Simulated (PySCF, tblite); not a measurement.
# C₁₀H₁₀Fe: changes of charge

Aim: compute the changes of charge of C₁₀H₁₀Fe.

Computed with tblite 0.8.0 and PySCF 2.14.0 and routines of our own; the level stands in each step. Atoms count from 0.

## (1) The starting structure

21 atoms, charge 0, multiplicity 1; geometry from: start built from the parent or by distance geometry.

## (2) Optimising the geometry with GFN2-xTB

Job settings and geometry (Å):

```
{"job": {"kind": "relax", "xc": "GFN2-xTB", "basis": "xTB"}, "charge": 0, "multiplicity": 1}
Fe     0.016600    -0.004400    -0.004900
C      1.200700     0.008400     1.615100
C      0.393500     1.147600     1.639000
C     -0.983400     0.732600     1.613700
C     -0.987700    -0.711600     1.646600
C      0.359400    -1.153400     1.628600
C      1.213200     0.006900    -1.648400
C      0.386400     1.163600    -1.631700
C     -0.971900     0.707600    -1.637300
C     -0.990600    -0.713900    -1.630500
C      0.367500    -1.156000    -1.643200
H      2.291700    -0.009700     1.619400
H      0.704000     2.192100     1.631800
H     -1.852700     1.358100     1.603000
H     -1.874300    -1.328600     1.614200
H      0.698000    -2.186000     1.639200
H      2.302800     0.007000    -1.614800
H      0.708200     2.178600    -1.620200
H     -1.863700     1.360400    -1.606600
H     -1.852900    -1.348000    -1.605700
H      0.703100    -2.175000    -1.611000
```

Run with:

```sh
OMP_NUM_THREADS=1 python redox_run.py task.json out
```

One launch serves the whole session: the jobs run in the order shown.

The log of the run:

```text
step      E/eV     max force
  0    -804.74580    1.408
  1    -804.82236    0.624
  2    -804.84478    0.325
  3    -804.86658    0.255
  4    -804.87387    0.196
  5    -804.88452    0.214
  6    -804.89957    0.305
  7    -804.92481    0.368
  8    -804.95120    0.360
  9    -804.97057    0.277
 10    -804.98453    0.246
 11    -805.00006    0.285
 12    -805.01565    0.282
 13    -805.02702    0.216
 14    -805.03289    0.208
 15    -805.03582    0.131
 16    -805.03769    0.091
 17    -805.03854    0.052
 18    -805.03891    0.052
 19    -805.03923    0.046
 20    -805.03961    0.056
 21    -805.03989    0.047
 22    -805.04003    0.024
 23    -805.04008    0.018
 24    -805.04013    0.018
 25    -805.04017    0.016
 26    -805.04020    0.012
 27    -805.04022    0.012
 28    -805.04023    0.009
```

Along the way:

```
step  energy from step 0 (eV)  largest force (eV/Å)
   0                   0.0000                1.4083
   1                  -0.0766                0.6235
   2                  -0.0990                0.3253
   3                  -0.1208                0.2550
   4                  -0.1281                0.1958
   5                  -0.1387                0.2143
   6                  -0.1538                0.3050
   7                  -0.1790                0.3676
   8                  -0.2054                0.3600
   9                  -0.2248                0.2767
  10                  -0.2387                0.2461
  11                  -0.2543                0.2853
  12                  -0.2699                0.2817
  13                  -0.2812                0.2162
  14                  -0.2871                0.2079
  15                  -0.2900                0.1309
  16                  -0.2919                0.0909
  17                  -0.2927                0.0521
  18                  -0.2931                0.0523
  19                  -0.2934                0.0457
  20                  -0.2938                0.0556
  21                  -0.2941                0.0468
  22                  -0.2942                0.0237
  23                  -0.2943                0.0180
  24                  -0.2943                0.0179
  25                  -0.2944                0.0162
  26                  -0.2944                0.0122
  27                  -0.2944                0.0122
  28                  -0.2944                0.0093
```

Close pairs (by a distance rule), those that changed most:

```
   bond  before (Å)  after (Å)  change (Å)
 Fe0–C1       2.007      2.160      +0.153
 Fe0–C5       2.026      2.159      +0.132
Fe0–C10       2.033      2.159      +0.126
 Fe0–C6       2.033      2.158      +0.125
 Fe0–C8       2.037      2.159      +0.122
 Fe0–C7       2.037      2.158      +0.121
 Fe0–C9       2.040      2.159      +0.119
 Fe0–C3       2.040      2.158      +0.117
```

The final coordinates are the input of the step that follows.

## (3) Infrared spectrum with GFN2-xTB

Job settings and geometry (Å):

```
{"job": {"kind": "ir", "xc": "GFN2-xTB", "basis": "xTB"}, "charge": 0, "multiplicity": 1}
Fe     0.000091     0.003143    -0.000669
C      1.199797    -0.000315     1.795699
C      0.374794     1.147509     1.791872
C     -0.971723     0.717255     1.788665
C     -0.978941    -0.696316     1.790282
C      0.363240    -1.139785     1.794300
C      1.202044     0.000839    -1.793400
C      0.371606     1.144869    -1.793435
C     -0.973077     0.708956    -1.793530
C     -0.973949    -0.704500    -1.793028
C      0.370302    -1.142092    -1.792801
H      2.274565    -0.006060     1.861818
H      0.711901     2.168586     1.851320
H     -1.838019     1.353580     1.847381
H     -1.852091    -1.323496     1.848920
H      0.690758    -2.163600     1.856278
H      2.277153     0.000281    -1.852502
H      0.704432     2.167024    -1.853144
H     -1.842349     1.341363    -1.853561
H     -1.843943    -1.336277    -1.852358
H      0.701303    -2.164882    -1.851823
```

The log of the run:

```text
mode    cm-1     km/mol
  1      12.8      0.00
  2      91.7      0.00
  3      91.9      0.00
  4     135.4      0.00
  5     221.7      0.00
  6     221.8      0.00
  7     310.8      7.37
  8     370.7      9.96
  9     370.9      9.89
 10     520.0      0.00
 11     520.0      0.00
 12     527.7      0.00
 13     527.7      0.00
 14     760.4      6.26
 15     767.3      0.00
 16     771.3      0.00
 17     771.3      0.00
 18     774.5      0.00
 19     774.9      0.00
 20     781.9      0.00
 21     781.9      0.00
 22     789.7     11.71
 23     790.1     11.68
 24     817.6      0.01
 25     817.7      0.01
 26     827.9      0.00
 27     828.1      0.00
 28    1031.4      0.03
 29    1031.6      0.01
 30    1032.8     11.08
 31    1033.0     11.09
 32    1060.2      0.00
 33    1060.4      0.00
 34    1066.4      0.00
 35    1066.5      0.01
 36    1165.2      0.00
 37    1171.6     17.26
 38    1209.6      0.00
 39    1209.8      0.01
 40    1343.6      0.00
 41    1343.6      0.00
 42    1370.9      0.00
 43    1371.0      0.00
 44    1408.7     16.10
 45    1408.9     15.88
 46    1410.2      0.11
 47    1410.4      0.04
 48    3101.1      0.12
 49    3101.7      0.35
 50    3105.6      0.16
 51    3106.1      0.24
 52    3117.9    109.16
 53    3118.5     54.58
 54    3119.2    132.96
 55    3119.5     10.29
 56    3124.2      0.93
 57    3125.5     19.55
ZPE 420.624  H(298)-E 450.432  G(298)-E 332.645 kJ/mol  S 395.06 J/(mol K)
```

The strongest bands and the atoms that carry them (share of the mass-weighted mode):

```
cm⁻¹  km/mol                                   atoms
 790    11.7  H13 16 %, H18 16 %, H15 13 %, H20 12 %
1172    17.3                                        
1409    16.1                       C8 11 %, C10 10 %
1409    15.9                                        
3118   109.2            H12 33 %, H14 28 %, H11 18 %
3118    54.6  H19 31 %, H16 28 %, H18 14 %, H17 13 %
3119   133.0  H13 21 %, H15 19 %, H11 18 %, H20 15 %
3126    19.6            H13 13 %, H14 12 %, H17 11 %
```

## (4) Single point (C₁₀H₁₀Fe): LDA/ma-def2-SVP

Geometry: PBE0-D3(BJ)/def2-SVP.

Job settings and geometry (Å):

```
{"job": {"kind": "sp", "xc": "LDA", "basis": "ma-def2-SVP", "grid": 2}, "charge": 0, "multiplicity": 1}
Fe     0.000321     0.001711     0.000374
C      1.211434    -0.000304     1.638148
C      0.376095     1.155187     1.635854
C     -0.980919     0.717968     1.634323
C     -0.984428    -0.707779     1.635260
C      0.370408    -1.151654     1.637345
C      1.212814     0.001082    -1.637397
C      0.374985     1.154611    -1.636754
C     -0.980939     0.714428    -1.636074
C     -0.981281    -0.711200    -1.635850
C      0.374426    -1.152037    -1.636375
H      2.300191    -0.003008     1.619510
H      0.715138     2.189793     1.615236
H     -1.860150     1.359983     1.611914
H     -1.866789    -1.345515     1.613711
H      0.704361    -2.187940     1.618152
H      2.301558     0.000811    -1.617774
H      0.711723     2.189982    -1.616711
H     -1.861608     1.354517    -1.614996
H     -1.862252    -1.350867    -1.614579
H      0.710647    -2.187569    -1.616088
```

The log of the run:

```text
coarse grid: 83976 points
cycle   1  E = -1630.7686095396  dE =  1.416e+01  |g| = 5.931e+00  |ddm| = 2.142e+01
cycle   2  E = -1578.3129320749  dE =  5.246e+01  |g| = 1.381e+01  |ddm| = 4.637e+02
cycle   3  E = -1630.2183059771  dE = -5.191e+01  |g| = 7.194e+00  |ddm| = 3.926e+02
cycle   4  E = -1639.8114112508  dE = -9.593e+00  |g| = 5.031e+00  |ddm| = 7.287e+01
cycle   5  E = -1639.1707345116  dE =  6.407e-01  |g| = 5.355e+00  |ddm| = 1.089e+01
cycle   6  E = -1640.2281605482  dE = -1.057e+00  |g| = 4.991e+00  |ddm| = 6.270e+00
cycle   7  E = -1640.2997287977  dE = -7.157e-02  |g| = 4.958e+00  |ddm| = 1.029e+00
cycle   8  E = -1640.2911378137  dE =  8.591e-03  |g| = 4.953e+00  |ddm| = 8.938e-01
cycle   9  E = -1639.4508209611  dE =  8.403e-01  |g| = 5.293e+00  |ddm| = 2.967e+00
cycle  10  E = -1606.8013640066  dE =  3.265e+01  |g| = 1.210e+01  |ddm| = 5.001e+03
cycle  11  E = -1635.1942422065  dE = -2.839e+01  |g| = 5.899e+00  |ddm| = 4.986e+03
...
cycle  90  E = -1644.4545789485  dE = -3.493e-01  |g| = 4.402e-01  |ddm| = 3.629e+00
cycle  91  E = -1644.4395127482  dE =  1.507e-02  |g| = 4.331e-01  |ddm| = 3.134e+00
cycle  92  E = -1644.4857656829  dE = -4.625e-02  |g| = 9.217e-02  |ddm| = 1.799e+00
cycle  93  E = -1644.4873507806  dE = -1.585e-03  |g| = 2.017e-02  |ddm| = 5.159e-01
cycle  94  E = -1644.4874406781  dE = -8.990e-05  |g| = 7.886e-03  |ddm| = 9.609e-02
cycle  95  E = -1644.4874556628  dE = -1.498e-05  |g| = 2.016e-03  |ddm| = 3.841e-02
cycle  96  E = -1644.4874566487  dE = -9.860e-07  |g| = 6.713e-04  |ddm| = 1.282e-02
cycle  97  E = -1644.4874567414  dE = -9.267e-08  |g| = 3.175e-04  |ddm| = 3.327e-03
cycle  98  E = -1644.4874567612  dE = -1.978e-08  |g| = 1.067e-04  |ddm| = 1.227e-03
cycle  99  E = -1644.4874567624  dE = -1.164e-09  |g| = 5.870e-05  |ddm| = 4.687e-04
converged SCF energy = -1644.4874567624
```

It took 3.9 min on 1 thread of AMD EPYC 9R45, shared host.

The fields below are evaluated on a grid from the run's orbitals.

Frontier orbitals at LDA/ma-def2-SVP, with the share of their density that lies nearest to each atom:

```
orbital  energy (eV)                          lies on
   HOMO        -4.56                         Fe0 76 %
   LUMO        -1.71  Fe0 55 %; C1, C6 about 6 % each
```

ELF in a plane through or near 5 of the atoms.

Ten even steps from ' ' (0.00) to '@' (1.00):
```
                                                        
                                                        
                                                        
                                                        
                                                        
                                                        
        ..::--------::..        ..::--------::..        
      ..--++%%%%@@%%##==......::==##%%@@%%%%++--..      
        ::==##%%%%%%##::..----..::##%%%%%%##++::        
              ........--##++==##--........              
            ..........--##**==##--..........            
        --++**++----++--..----::--++----++**++--        
      ..==****::**==--**--::::--**--++%%::****++..      
      ..--++##%%@@@@%%++::....::++%%@@@@%%##++--..      
        ::++@@@@@@@@@@++..    ..**@@@@@@@@@@++::        
        ..++@@@@@@@@@@++        ++@@@@@@@@@@++..        
          ..++%%@@@@%%::        ..%%@@@@%%++..          
                                                        
                                                        
                                                        
```
The map spans 8.5 Å across and 9.8 Å up, centred on the molecule. Atoms in the plane (x, y in Å): Fe0 (0.0, 0.0), C1 (1.6, -1.2), C6 (-1.6, -1.2), H11 (1.6, -2.3), H16 (-1.6, -2.3).

log10 of the density (e/Å³) in the same plane.

Values, 10 rows by 14 columns:
```
-4.0 -4.0 -4.0 -4.0 -4.0 -4.0 -4.0 -4.0 -4.0 -4.0 -4.0 -4.0 -4.0 -4.0
-4.0 -4.0 -4.0 -3.7 -3.6 -3.6 -3.8 -3.8 -3.7 -3.6 -3.6 -3.8 -4.0 -4.0
-4.0 -3.3 -2.6 -2.2 -2.1 -2.2 -2.4 -2.5 -2.3 -2.1 -2.1 -2.4 -3.0 -3.7
-3.3 -2.4 -1.5 -0.9 -0.5 -0.7 -1.3 -1.3 -1.1 -0.5 -0.6 -1.2 -2.1 -2.9
-3.2 -2.2 -1.1 -0.3  0.2  0.0 -0.2  0.1 -0.3  0.2  0.0 -0.7 -1.8 -2.6
-3.2 -2.3 -1.4 -0.7 -0.3 -0.3  0.9  1.6  0.2 -0.3 -0.5 -1.0 -1.9 -2.7
-3.1 -2.2 -1.1 -0.2  1.6  0.1 -0.6 -0.6 -0.3  1.4  0.2 -0.6 -1.8 -2.6
-3.5 -2.6 -1.6 -0.6  0.2 -0.2 -1.3 -1.6 -0.9  0.2 -0.2 -1.1 -2.2 -3.0
-4.0 -3.4 -2.5 -1.9 -1.5 -1.6 -2.4 -2.6 -2.1 -1.5 -1.6 -2.2 -3.1 -3.8
-4.0 -4.0 -3.9 -3.5 -3.3 -3.4 -3.7 -3.8 -3.6 -3.3 -3.4 -3.7 -4.0 -4.0
```
The map spans 8.5 Å across and 9.8 Å up, centred on the molecule. Atoms in the plane (x, y in Å): Fe0 (0.0, 0.0), C1 (1.6, -1.2), C6 (-1.6, -1.2), H11 (1.6, -2.3), H16 (-1.6, -2.3).

On the surface of density 0.002 e/bohr³ the electrostatic potential runs from -0.73 V near C1 to 0.83 V near H18.

## (5) Relaxing the molecule with GFN2-xTB

This step treats C₁₀H₁₀Fe+ (doublet).

Job settings and geometry (Å):

```
{"job": {"kind": "relax", "xc": "GFN2-xTB", "basis": "xTB"}, "charge": 1, "multiplicity": 2}
Fe     0.014200    -0.002200    -0.005700
C      1.192000     0.008200     1.739000
C      0.395200     1.145700     1.720700
C     -0.983000     0.739100     1.635200
C     -0.990300    -0.708800     1.670100
C      0.355800    -1.147800     1.713800
C      1.205100     0.007900    -1.772200
C      0.386100     1.161300    -1.714900
C     -0.972800     0.711000    -1.659800
C     -0.991700    -0.714400    -1.653300
C      0.366700    -1.151100    -1.727000
H      2.284400    -0.012400     1.774600
H      0.713900     2.188700     1.726000
H     -1.849100     1.369500     1.612300
H     -1.876400    -1.327100     1.626300
H      0.697900    -2.180600     1.738500
H      2.296000     0.007700    -1.769900
H      0.713900     2.175500    -1.716700
H     -1.862700     1.367000    -1.617600
H     -1.852200    -1.351500    -1.616700
H      0.708000    -2.169600    -1.707500
```

The log of the run:

```text
step      E/eV     max force
  0    -793.38025    1.558
  1    -793.45609    0.625
  2    -793.47748    0.281
  3    -793.49728    0.256
  4    -793.50433    0.200
  5    -793.51306    0.198
  6    -793.52625    0.268
  7    -793.55172    0.406
  8    -793.58188    0.440
  9    -793.60461    0.420
 10    -793.61976    0.376
 11    -793.63190    0.301
 12    -793.64237    0.271
 13    -793.65085    0.180
 14    -793.65522    0.104
 15    -793.65736    0.091
 16    -793.65914    0.103
 17    -793.66045    0.068
 18    -793.66109    0.055
 19    -793.66141    0.047
 20    -793.66167    0.041
 21    -793.66188    0.036
 22    -793.66199    0.021
 23    -793.66204    0.015
 24    -793.66207    0.018
 25    -793.66212    0.021
 26    -793.66216    0.019
 27    -793.66219    0.013
 28    -793.66222    0.012
 29    -793.66224    0.013
 30    -793.66227    0.011
 31    -793.66228    0.007
```

The steps of the relaxation:

```
step  energy from step 0 (eV)  largest force (eV/Å)
   0                   0.0000                1.5585
   1                  -0.0758                0.6250
   2                  -0.0972                0.2807
   3                  -0.1170                0.2563
   4                  -0.1241                0.2001
   5                  -0.1328                0.1980
   6                  -0.1460                0.2685
   7                  -0.1715                0.4060
   8                  -0.2016                0.4402
   9                  -0.2244                0.4195
  10                  -0.2395                0.3755
  11                  -0.2516                0.3006
  12                  -0.2621                0.2706
  13                  -0.2706                0.1803
  14                  -0.2750                0.1038
  15                  -0.2771                0.0910
  16                  -0.2789                0.1026
  17                  -0.2802                0.0683
  18                  -0.2808                0.0553
  19                  -0.2812                0.0472
  20                  -0.2814                0.0408
  21                  -0.2816                0.0365
  22                  -0.2817                0.0208
  23                  -0.2818                0.0152
  24                  -0.2818                0.0178
  25                  -0.2819                0.0206
  26                  -0.2819                0.0185
  27                  -0.2819                0.0134
  28                  -0.2820                0.0124
  29                  -0.2820                0.0133
  30                  -0.2820                0.0108
  31                  -0.2820                0.0073
```

Close pairs (by a distance rule), those that changed most:

```
   bond  before (Å)  after (Å)  change (Å)
 Fe0–C8       2.054      2.183      +0.129
 Fe0–C9       2.058      2.184      +0.126
 Fe0–C3       2.058      2.183      +0.125
 Fe0–C5       2.094      2.202      +0.107
 Fe0–C1       2.105      2.212      +0.107
 Fe0–C4       2.078      2.184      +0.106
Fe0–C10       2.099      2.202      +0.102
 Fe0–C7       2.101      2.200      +0.099
```

The next job starts from the end point, and lists it.

## (6) Vibrational analysis with GFN2-xTB

Job settings and geometry (Å):

```
{"job": {"kind": "ir", "xc": "GFN2-xTB", "basis": "xTB"}, "charge": 1, "multiplicity": 2}
Fe     0.020968     0.004708    -0.000737
C      1.199009    -0.000423     1.871523
C      0.376454     1.150351     1.844757
C     -0.972507     0.723436     1.805427
C     -0.982756    -0.692334     1.808956
C      0.359651    -1.139050     1.849642
C      1.202076     0.001695    -1.870111
C      0.372108     1.147176    -1.847211
C     -0.973965     0.711415    -1.810567
C     -0.975141    -0.704244    -1.810513
C      0.370146    -1.142275    -1.847395
H      2.270244    -0.008286     1.978530
H      0.713297     2.169060     1.931911
H     -1.838443     1.360747     1.859493
H     -1.857425    -1.317094     1.866353
H      0.682047    -2.162128     1.940500
H      2.273584     0.000954    -1.973065
H      0.702266     2.168081    -1.933315
H     -1.843782     1.342764    -1.868125
H     -1.845701    -1.334633    -1.868112
H      0.698696    -2.163808    -1.932852
```

The log of the run:

```text
mode    cm-1     km/mol
  1       3.8      0.01
  2      65.6      1.22
  3      66.3      1.20
  4     153.1      0.00
  5     214.5      0.08
  6     214.7      0.02
  7     299.9     11.53
  8     300.5     11.43
  9     334.9     13.27
 10     482.4      0.00
 11     483.7      0.00
 12     502.8      0.01
 13     505.5      0.01
 14     766.1      0.00
 15     766.1      0.02
 16     775.3     40.80
 17     780.5      0.38
 18     782.2      0.01
 19     782.4      0.00
 20     807.6      0.03
 21     807.7      0.08
 22     815.7      9.84
 23     815.9      9.65
 24     837.6      0.00
 25     837.9      0.01
 26     839.0      0.02
 27     839.2      0.02
 28    1024.0     18.17
 29    1024.1     17.88
 30    1024.3      1.09
 31    1024.3      1.15
 32    1048.7      0.01
 33    1049.4      0.01
 34    1057.3      0.01
 35    1057.5      0.02
 36    1158.3      0.00
 37    1165.9      0.20
 38    1191.7      0.03
 39    1192.0      0.01
 40    1303.6      0.00
 41    1304.8      0.00
 42    1348.7      0.00
 43    1350.4      0.00
 44    1389.4      0.52
 45    1389.4      0.52
 46    1392.4      0.00
 47    1392.4      0.00
 48    3116.6      0.03
 49    3116.9      0.02
 50    3118.4      0.04
 51    3118.9      0.05
 52    3130.9      0.03
 53    3131.4      0.02
 54    3133.2      0.00
 55    3133.4      0.01
 56    3134.4      0.11
 57    3137.1      2.36
ZPE 418.937  H(298)-E 449.526  G(298)-E 323.075 kJ/mol  S 424.12 J/(mol K)
```

Which atoms move in the most intense modes:

```
cm⁻¹  km/mol                                   atoms
 300    11.5                                Fe0 55 %
 300    11.4                                Fe0 55 %
 335    13.3                                Fe0 69 %
 775    40.8            H16 11 %, H20 10 %, H17 10 %
 816     9.8  H12 17 %, H17 15 %, H14 12 %, H19 12 %
 816     9.7  H13 17 %, H18 15 %, H11 15 %, H16 13 %
1024    18.2                      H20 20 %, H18 20 %
1024    17.9            H19 23 %, H16 16 %, H17 13 %
```

(Part 1 of 2 ends here.)
